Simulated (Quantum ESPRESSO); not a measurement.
# Ga6As (P6/mmm) in Quantum ESPRESSO: settings compared, part 2 of 2

Quantum ESPRESSO 7.5. Earlier steps stand in the parts before.

**3. Band structure, PBE+D3M**

Contents of pw.in:

```
&CONTROL
  calculation = 'scf'
  prefix = 'pwscf'
  outdir = './tmp'
  pseudo_dir = './pseudo'
  tprnfor = .true.
  tstress = .true.
  disk_io = 'low'
/
&SYSTEM
  ibrav = 0
  nat = 7
  ntyp = 2
  ecutwfc = 84
  nbnd = 60
  occupations = 'smearing'
  smearing = 'mp'
  degauss = 0.00367493
  vdw_corr = 'grimme-d3'
  dftd3_version = 5
/
&ELECTRONS
  conv_thr = 1.4d-09
  electron_maxstep = 120
  mixing_beta = 0.5
  mixing_ndim = 2
/
ATOMIC_SPECIES
Ga    69.7230 Ga.upf
As    74.9216 As.upf
CELL_PARAMETERS bohr
   9.2384471577    0.0000000000    0.0000000000
  -4.6192235789    8.0007299309    0.0000000000
   0.0000000000    0.0000000000    9.9902499221
ATOMIC_POSITIONS bohr
Ga     3.0754497729    0.0000000000    4.9951249610
Ga     6.1629973848    0.0000000000    4.9951249610
Ga    -1.5377248865    2.6634176317    4.9951249610
Ga    -3.0814986924    5.3373122992    4.9951249610
Ga     3.0814986924    5.3373122992    4.9951249610
Ga     1.5377248865    2.6634176317    4.9951249610
As     0.0000000000    0.0000000000    0.0000000000
K_POINTS automatic
5 5 4 0 0 0
```

Contents of bands.in:

```
&CONTROL
  calculation = 'bands'
  prefix = 'pwscf'
  outdir = './tmp'
  pseudo_dir = './pseudo'
  disk_io = 'low'
  verbosity = 'high'
/
&SYSTEM
  ibrav = 0
  nat = 7
  ntyp = 2
  ecutwfc = 84
  nbnd = 60
  occupations = 'smearing'
  smearing = 'mp'
  degauss = 0.00367493
  vdw_corr = 'grimme-d3'
  dftd3_version = 5
/
&ELECTRONS
  conv_thr = 1d-08
  electron_maxstep = 120
  mixing_beta = 0.5
  mixing_ndim = 2
  diago_full_acc = .true.
/
ATOMIC_SPECIES
Ga    69.7230 Ga.upf
As    74.9216 As.upf
CELL_PARAMETERS bohr
   9.2384471577    0.0000000000    0.0000000000
  -4.6192235789    8.0007299309    0.0000000000
   0.0000000000    0.0000000000    9.9902499221
ATOMIC_POSITIONS bohr
Ga     3.0754497729    0.0000000000    4.9951249610
Ga     6.1629973848    0.0000000000    4.9951249610
Ga    -1.5377248865    2.6634176317    4.9951249610
Ga    -3.0814986924    5.3373122992    4.9951249610
Ga     3.0814986924    5.3373122992    4.9951249610
Ga     1.5377248865    2.6634176317    4.9951249610
As     0.0000000000    0.0000000000    0.0000000000
K_POINTS crystal
60
 0.0000000000  0.0000000000  0.0000000000 1
 0.0714285714  0.0000000000  0.0000000000 1
 0.1428571429  0.0000000000  0.0000000000 1
 0.2142857143  0.0000000000  0.0000000000 1
 0.2857142857  0.0000000000  0.0000000000 1
 0.3571428571  0.0000000000  0.0000000000 1
 0.4285714286  0.0000000000  0.0000000000 1
 0.5000000000  0.0000000000  0.0000000000 1
 0.4444444444  0.1111111111  0.0000000000 1
 0.3888888889  0.2222222222  0.0000000000 1
 0.3333333333  0.3333333333  0.0000000000 1
 0.2916666667  0.2916666667  0.0000000000 1
 0.2500000000  0.2500000000  0.0000000000 1
 0.2083333333  0.2083333333  0.0000000000 1
 0.1666666667  0.1666666667  0.0000000000 1
 0.1250000000  0.1250000000  0.0000000000 1
 0.0833333333  0.0833333333  0.0000000000 1
 0.0416666667  0.0416666667  0.0000000000 1
 0.0000000000  0.0000000000  0.0000000000 1
 0.0000000000  0.0000000000  0.0833333333 1
 0.0000000000  0.0000000000  0.1666666667 1
 0.0000000000  0.0000000000  0.2500000000 1
 0.0000000000  0.0000000000  0.3333333333 1
 0.0000000000  0.0000000000  0.4166666667 1
 0.0000000000  0.0000000000  0.5000000000 1
 0.0714285714  0.0000000000  0.5000000000 1
 0.1428571429  0.0000000000  0.5000000000 1
 0.2142857143  0.0000000000  0.5000000000 1
 0.2857142857  0.0000000000  0.5000000000 1
 0.3571428571  0.0000000000  0.5000000000 1
 0.4285714286  0.0000000000  0.5000000000 1
 0.5000000000  0.0000000000  0.5000000000 1
 0.4583333333  0.0833333333  0.5000000000 1
 0.4166666667  0.1666666667  0.5000000000 1
 0.3750000000  0.2500000000  0.5000000000 1
 0.3333333333  0.3333333333  0.5000000000 1
 0.2962962963  0.2962962963  0.5000000000 1
 0.2592592593  0.2592592593  0.5000000000 1
 0.2222222222  0.2222222222  0.5000000000 1
 0.1851851852  0.1851851852  0.5000000000 1
 0.1481481481  0.1481481481  0.5000000000 1
 0.1111111111  0.1111111111  0.5000000000 1
 0.0740740741  0.0740740741  0.5000000000 1
 0.0370370370  0.0370370370  0.5000000000 1
 0.0000000000  0.0000000000  0.5000000000 1
 0.5000000000  0.0000000000  0.5000000000 1
 0.5000000000  0.0000000000  0.4285714286 1
 0.5000000000  0.0000000000  0.3571428571 1
 0.5000000000  0.0000000000  0.2857142857 1
 0.5000000000  0.0000000000  0.2142857143 1
 0.5000000000  0.0000000000  0.1428571429 1
 0.5000000000  0.0000000000  0.0714285714 1
 0.5000000000  0.0000000000  0.0000000000 1
 0.3333333333  0.3333333333  0.0000000000 1
 0.3333333333  0.3333333333  0.0833333333 1
 0.3333333333  0.3333333333  0.1666666667 1
 0.3333333333  0.3333333333  0.2500000000 1
 0.3333333333  0.3333333333  0.3333333333 1
 0.3333333333  0.3333333333  0.4166666667 1
 0.3333333333  0.3333333333  0.5000000000 1
```

Potentials or basis: PseudoDojo 0.5 SR PBE standard.

The run is started by

```console
OMP_NUM_THREADS=1 pw.x -in pw.in > pw.out
OMP_NUM_THREADS=1 pw.x -in bands.in > bands.out
```

pw.out:

```text
This program is part of the open-source Quantum ESPRESSO suite
     for quantum simulation of materials; please cite
[... 9 lines left out ...]
     --------------------
     sticks:   dense  smooth     PW     G-vecs:    dense   smooth      PW
     Sum        1969    1969    559                76691    76691   11341

     Using Slab Decomposition

     bravais-lattice index     =            0
     lattice parameter (alat)  =       9.2384  a.u.
     unit-cell volume          =     738.4225 (a.u.)^3
     number of atoms/cell      =            7
     number of atomic types    =            2
     number of electrons       =        93.00
     number of Kohn-Sham states=           60
     kinetic-energy cutoff     =      84.0000  Ry
     charge density cutoff     =     336.0000  Ry
     scf convergence threshold =      1.4E-09
[... 373 lines left out ...]
    15.0998  15.1003  15.2644  17.5397  19.5971  20.2843  20.6308  21.3417
    22.4038  23.0098  23.2658  23.5191

     the Fermi energy is    13.9402 ev

!    total energy              =   -1126.72727330 Ry
     estimated scf accuracy    <          1.4E-09 Ry
     smearing contrib. (-TS)   =      -0.00011372 Ry
     internal energy E=F+TS    =   -1126.72715957 Ry

     The total energy is F=E-TS. E is the sum of the following terms:
     one-electron contribution =    -874.03496839 Ry
     hartree contribution      =     521.98610260 Ry
     xc contribution           =    -302.11130655 Ry
     ewald contribution        =    -470.20033110 Ry
     DFT-D3 Dispersion         =      -2.36665613 Ry

     convergence has been achieved in  14 iterations

     Forces acting on atoms (cartesian axes, Ry/au):

     atom    1 type  1   force =     0.01103388    0.00000000   -0.00000000
     atom    2 type  1   force =    -0.01103388   -0.00000000   -0.00000000
     atom    3 type  1   force =    -0.00551694    0.00955562    0.00000000
     atom    4 type  1   force =     0.00551694   -0.00955562    0.00000000
     atom    5 type  1   force =    -0.00551694   -0.00955562    0.00000000
     atom    6 type  1   force =     0.00551694    0.00955562    0.00000000
     atom    7 type  2   force =     0.00000000    0.00000000    0.00000000

     Total force =     0.027027     Total SCF correction =     0.000316

     Computing stress (Cartesian axis) and pressure

          total   stress  (Ry/bohr**3)                   (kbar)     P=     1646.15
   0.01707696   0.00000000   0.00000000         2512.11        0.00        0.00
   0.00000000   0.01707696   0.00000000            0.00     2512.11        0.00
   0.00000000   0.00000000  -0.00058295            0.00        0.00      -85.75

=------------------------------------------------------------------------------=
   JOB DONE.
=------------------------------------------------------------------------------=
```

Run time: 8.1 min. Hardware: 1 thread of AMD EPYC 7R13 (Zen 3), shared host; peak memory 0.62 GiB.

What came out:

```yaml
Free_energy: -15329.9055 eV
Pressure: 164.6 GPa
Largest_force: 0.284 eV/Å
Band_gap_on_the_k_mesh: none (metal or under the smearing width)
```

Forces in eV/Å, atoms in the order of the input:
```
Ga   0.284  0.000  0.000
Ga  -0.284  0.000  0.000
Ga  -0.142  0.246  0.000
Ga   0.142 -0.246  0.000
Ga  -0.142 -0.246  0.000
Ga   0.142  0.246  0.000
As   0.000  0.000  0.000
```

Levels at the corners of the path, in eV from the Fermi level:
| point | band 43 | band 44 | band 45 | band 46 | band 47 | band 48 | band 49 | band 50 | band 51 | band 52 |
| --- | --- | --- | --- | --- | --- | --- | --- | --- | --- | --- |
| Γ | -7.16 | -6.94 | -0.08 | -0.08 | 0.48 | 1.34 | 1.34 | 2.05 | 2.05 | 3.26 |
| M | -2.04 | -1.48 | -1.03 | -0.73 | -0.48 | -0.02 | 0.05 | 0.43 | 0.60 | 4.45 |
| K | -4.03 | -3.22 | -3.22 | -1.04 | -1.04 | 1.49 | 1.49 | 1.50 | 2.86 | 5.72 |
| Γ | -7.16 | -6.94 | -0.08 | -0.08 | 0.48 | 1.34 | 1.34 | 2.05 | 2.05 | 3.26 |
| A | -7.14 | -4.91 | -1.90 | -1.90 | -0.14 | 1.38 | 1.38 | 3.27 | 4.77 | 4.77 |
| L | -2.64 | -1.04 | -0.98 | -0.74 | -0.54 | 0.21 | 0.35 | 0.98 | 1.78 | 2.65 |
| H | -4.07 | -4.07 | -1.55 | 0.01 | 1.09 | 1.09 | 1.40 | 1.40 | 1.51 | 4.88 |
| A | -7.14 | -4.91 | -1.90 | -1.90 | -0.14 | 1.38 | 1.38 | 3.27 | 4.77 | 4.77 |
| L | -2.64 | -1.04 | -0.98 | -0.74 | -0.54 | 0.21 | 0.35 | 0.98 | 1.78 | 2.65 |
| M | -2.04 | -1.48 | -1.03 | -0.73 | -0.48 | -0.02 | 0.05 | 0.43 | 0.60 | 4.45 |
| K | -4.03 | -3.22 | -3.22 | -1.04 | -1.04 | 1.49 | 1.49 | 1.50 | 2.86 | 5.72 |
| H | -4.07 | -4.07 | -1.55 | 0.01 | 1.09 | 1.09 | 1.40 | 1.40 | 1.51 | 4.88 |

Caveat: the pressure on the cell as given is tens of GPa; some levels on the path didn't converge; pairwise dispersion overbinds metals, which lowers pressure and volume.
